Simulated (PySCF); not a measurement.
# AsBF₂H₄: NMR shifts at several levels of theory, part 2 of 2

PySCF 2.14.0. Atoms count from 0. Earlier steps stand in the parts before.

**10. Shielding tensors: KT3/pcSseg-2**

The job: settings as JSON, then the geometry in Å.

```
{"job": {"kind": "nmr", "xc": "KT3", "basis": "pcSseg-2", "pop": false}, "charge": 0, "multiplicity": 1}
F     -1.518750     0.929368     0.864180
B     -1.861115     0.032037    -0.038041
F     -1.942064    -1.221265     0.351537
As     1.344944    -0.077028    -0.323316
H     -2.162050     0.360932    -1.153192
H      2.658280    -0.602558    -0.884996
H      1.951894     1.256478     0.086188
H      1.584029    -0.697069     1.045323
```

Level: GIAO KT3/pcSseg-2 NMR shielding, non-relativistic, gas phase.

The program printed:

```text
coarse grid: 33000 points
cycle   1  E = -2474.1340593382  dE = -6.840e-01  |g| = 9.429e-01  |ddm| = 1.808e+00
cycle   2  E = -2473.8484368247  dE =  2.856e-01  |g| = 1.590e+00  |ddm| = 1.058e+00
cycle   3  E = -2474.2316081561  dE = -3.832e-01  |g| = 1.691e-01  |ddm| = 7.906e-01
cycle   4  E = -2474.2362786163  dE = -4.670e-03  |g| = 3.044e-02  |ddm| = 1.080e-01
cycle   5  E = -2474.2364502384  dE = -1.716e-04  |g| = 7.502e-03  |ddm| = 3.438e-02
cycle   6  E = -2474.2364671666  dE = -1.693e-05  |g| = 4.032e-03  |ddm| = 9.576e-03
cycle   7  E = -2474.2364694012  dE = -2.235e-06  |g| = 8.789e-04  |ddm| = 2.421e-03
final grid: 68984 points
cycle   8  E = -2474.2363704813  dE =  9.509e-08  |g| = 1.483e-03  |ddm| = 1.407e-03
cycle   9  E = -2474.2363696666  dE =  8.147e-07  |g| = 2.788e-03  |ddm| = 1.663e-03
cycle  10  E = -2474.2363707819  dE = -1.115e-06  |g| = 2.618e-04  |ddm| = 1.089e-03
cycle  11  E = -2474.2363707907  dE = -8.781e-09  |g| = 2.188e-05  |ddm| = 1.158e-04
cycle  12  E = -2474.2363707908  dE = -9.550e-11  |g| = 8.514e-06  |ddm| = 1.902e-05
converged SCF energy = -2474.2363707908

GIAO shielding tensors (ppm)
atom      isotropic    diamagn.    paramagn.     s11        s22        s33       span
  0 F      233.167     469.237    -236.070     65.323    276.695    357.484    292.160
  1 B       79.236     194.022    -114.786     72.631     79.023     86.055     13.424
  2 F      234.637     468.314    -233.678     63.372    284.133    356.406    293.034
  3 As    1864.396    2881.465   -1017.069   1803.656   1889.492   1900.040     96.384
  4 H       26.748      28.169      -1.421     24.810     25.600     29.833      5.023
  5 H       28.928      28.836       0.092     22.406     23.351     41.026     18.621
  6 H       28.979      29.629      -0.650     22.575     23.984     40.379     17.804
  7 H       28.983      30.020      -1.037     22.965     24.071     39.913     16.949
```

Run time: 23 s. Hardware: 1 thread of Arm Neoverse V2, shared host; peak memory 0.89 GiB.

This run: δ F0 -86.3, F2 -87.7, B1 19.4, As3 35, H4 4.61, H5 2.43 ppm.

**11. Shielding tensors: B97-D/pcSseg-2**

Same as in step 10 but for these lines:

```diff
@@ -1,2 +1,2 @@
-{"job": {"kind": "nmr", "xc": "KT3", "basis": "pcSseg-2", "pop": false}, "charge": 0, "multiplicity": 1}
+{"job": {"kind": "nmr", "xc": "B97-D", "basis": "pcSseg-2", "pop": false}, "charge": 0, "multiplicity": 1}
 F     -1.518750     0.929368     0.864180
```

Level: GIAO B97-D/pcSseg-2 NMR shielding, non-relativistic, gas phase.

The program printed:

```text
coarse grid: 33000 points
cycle   1  E = -2464.0020785048  dE = -7.215e-01  |g| = 1.008e+00  |ddm| = 1.854e+00
cycle   2  E = -2463.7841064943  dE =  2.180e-01  |g| = 1.498e+00  |ddm| = 8.908e-01
cycle   3  E = -2464.0781175503  dE = -2.940e-01  |g| = 2.691e-01  |ddm| = 6.822e-01
cycle   4  E = -2464.0887044440  dE = -1.059e-02  |g| = 6.608e-02  |ddm| = 1.258e-01
cycle   5  E = -2464.0889636390  dE = -2.592e-04  |g| = 8.920e-03  |ddm| = 1.944e-02
cycle   6  E = -2464.0889719695  dE = -8.331e-06  |g| = 2.850e-03  |ddm| = 8.271e-03
final grid: 68984 points
cycle   7  E = -2464.0888507784  dE =  1.315e-06  |g| = 4.837e-03  |ddm| = 5.980e-03
cycle   8  E = -2464.0888463532  dE =  4.425e-06  |g| = 8.228e-03  |ddm| = 7.302e-03
cycle   9  E = -2464.0888540367  dE = -7.683e-06  |g| = 6.135e-04  |ddm| = 3.817e-03
cycle  10  E = -2464.0888541118  dE = -7.514e-08  |g| = 2.283e-04  |ddm| = 4.678e-04
cycle  11  E = -2464.0888541202  dE = -8.367e-09  |g| = 1.084e-05  |ddm| = 1.203e-04
cycle  12  E = -2464.0888541202  dE = -1.182e-11  |g| = 4.844e-06  |ddm| = 8.164e-06
converged SCF energy = -2464.0888541202

GIAO shielding tensors (ppm)
atom      isotropic    diamagn.    paramagn.     s11        s22        s33       span
  0 F      234.132     468.891    -234.759     64.689    272.799    364.908    300.218
  1 B       76.618     193.925    -117.307     69.075     76.848     83.931     14.857
  2 F      235.529     467.959    -232.430     62.854    279.934    363.800    300.946
  3 As    1805.256    2879.900   -1074.645   1741.127   1831.941   1842.699    101.572
  4 H       26.743      28.359      -1.616     24.832     25.630     29.768      4.936
  5 H       28.829      28.687       0.142     22.322     23.283     40.881     18.559
  6 H       28.881      29.464      -0.584     22.514     23.925     40.203     17.689
  7 H       28.890      29.861      -0.971     22.914     24.013     39.742     16.828
```

It took 23 s on 1 thread of Arm Neoverse V2, shared host; peak memory 0.75 GiB.

Key values: δ F0 -80.0, F2 -81.4, B1 19.7, As3 36, H4 4.65, H5 2.57 ppm.

**12. NMR shieldings: B3LYP/pcSseg-2**

Same as in step 11 but for these lines:

```diff
@@ -1,2 +1,2 @@
-{"job": {"kind": "nmr", "xc": "B97-D", "basis": "pcSseg-2", "pop": false}, "charge": 0, "multiplicity": 1}
+{"job": {"kind": "nmr", "xc": "B3LYP", "basis": "pcSseg-2", "pop": false}, "charge": 0, "multiplicity": 1}
 F     -1.518750     0.929368     0.864180
```

With the program's defaults for keys left out, this is: GIAO B3LYP/pcSseg-2 NMR shielding, non-relativistic, gas phase.

The program printed:

```text
coarse grid: 33000 points
cycle   1  E = -2463.0305421204  dE = -7.556e-01  |g| = 1.121e+00  |ddm| = 1.830e+00
cycle   2  E = -2462.9241852716  dE =  1.064e-01  |g| = 1.344e+00  |ddm| = 6.977e-01
cycle   3  E = -2463.1097785804  dE = -1.856e-01  |g| = 2.149e-01  |ddm| = 4.925e-01
cycle   4  E = -2463.1159916828  dE = -6.213e-03  |g| = 6.310e-02  |ddm| = 9.111e-02
cycle   5  E = -2463.1162579720  dE = -2.663e-04  |g| = 7.327e-03  |ddm| = 1.684e-02
cycle   6  E = -2463.1162656458  dE = -7.674e-06  |g| = 1.729e-03  |ddm| = 7.240e-03
final grid: 68984 points
cycle   7  E = -2463.1161886843  dE =  3.790e-08  |g| = 2.346e-03  |ddm| = 3.589e-03
cycle   8  E = -2463.1161883790  dE =  3.052e-07  |g| = 3.354e-03  |ddm| = 3.567e-03
cycle   9  E = -2463.1161896642  dE = -1.285e-06  |g| = 2.333e-04  |ddm| = 1.592e-03
cycle  10  E = -2463.1161896835  dE = -1.929e-08  |g| = 1.595e-05  |ddm| = 2.539e-04
cycle  11  E = -2463.1161896835  dE = -3.456e-11  |g| = 5.340e-06  |ddm| = 9.053e-06
converged SCF energy = -2463.1161896835

GIAO shielding tensors (ppm)
atom      isotropic    diamagn.    paramagn.     s11        s22        s33       span
  0 F      235.228     468.801    -233.573     62.055    276.083    367.546    305.491
  1 B       74.289     192.164    -117.875     63.154     75.569     84.144     20.989
  2 F      236.334     467.742    -231.409     59.602    282.817    366.583    306.981
  3 As    1830.769    2876.944   -1046.175   1768.623   1856.296   1867.388     98.765
  4 H       26.751      28.139      -1.389     24.861     25.596     29.796      4.935
  5 H       28.857      28.680       0.176     22.270     23.215     41.085     18.815
  6 H       28.906      29.415      -0.509     22.447     23.858     40.414     17.967
  7 H       28.908      29.753      -0.846     22.834     23.943     39.945     17.110
```

Wall time 20 s (1 thread of Arm Neoverse V2, shared host); peak memory 0.99 GiB.

In short: δ F0 -65.5, F2 -66.6, B1 22.1, As3 35, H4 4.64, H5 2.53 ppm.

**13. Side by side: NMR shifts**

Shifts (ppm) of some atoms, chosen among heavy atoms and hydrogens apart, with basis size and wall time:

```tsv
run	H4	H7	H6	F0	F2	B1	As3	functions	time
HF/pcSseg-2	4.28	2.70	2.68	-45.4	-46.0	21.9	29	227	13 s
LDA/pcSseg-2	4.95	2.55	2.56	-65.7	-67.2	23.0	40	227	19 s
PBE/pcSseg-2	4.83	2.44	2.46	-72.5	-73.9	21.3	38	227	22 s
BLYP/pcSseg-2	4.77	2.41	2.42	-75.3	-76.6	21.1	38	227	22 s
BP86/pcSseg-2	4.81	2.48	2.49	-73.7	-75.2	21.0	37	227	22 s
OPBE/pcSseg-2	4.71	2.50	2.51	-75.1	-76.7	20.1	38	227	23 s
KT2/pcSseg-2	4.74	2.42	2.42	-84.9	-86.7	19.9	34	227	23 s
KT3/pcSseg-2	4.61	2.37	2.37	-86.3	-87.7	19.4	35	227	23 s
B97-D/pcSseg-2	4.65	2.51	2.52	-80.0	-81.4	19.7	36	227	23 s
B3LYP/pcSseg-2	4.64	2.48	2.48	-65.5	-66.6	22.1	35	227	20 s
```

**14. Outcome**

What follows sums up all 2 parts.

```
                                 quantity                       value
                              point group                          C1
     rotational constants (main isotopes)        8.61, 1.53, 1.37 GHz
      1H shifts against TMS (HF/pcSseg-2)  4.28, 2.70, 2.69, 2.68 ppm
   19F shifts against CFCl3 (HF/pcSseg-2)            -45.4, -46.0 ppm
11B shifts against BF3·OEt2 (HF/pcSseg-2)                    21.9 ppm
   75As shifts against AsH3 (HF/pcSseg-2)                      29 ppm
                 range of the shift of F2          -87.7 to -46.0 ppm
```

Single values in the summary come from the first run of each kind that ended normally (HF/pcSseg-2), which need not be the best level. Over 11 steps the energy fell by 0.168 eV; of the close pairs, B1–As3 changed most, 2.832 to 3.221 Å. No frequency check was run at this level, so the end point may be a saddle. The structure rearranged or came apart on optimisation; the results belong to the end geometry, not to the formula as drawn. Shifts at one fixed geometry are not the observed spectrum, which averages over the motion. In ppm, F2 moves most: its shift spreads over 41.7 ppm, from -87.7 (KT3/pcSseg-2) to -46.0 (HF/pcSseg-2). Spin-orbit coupling is left out, which matters for shieldings and couplings at and beside the heavy atoms.
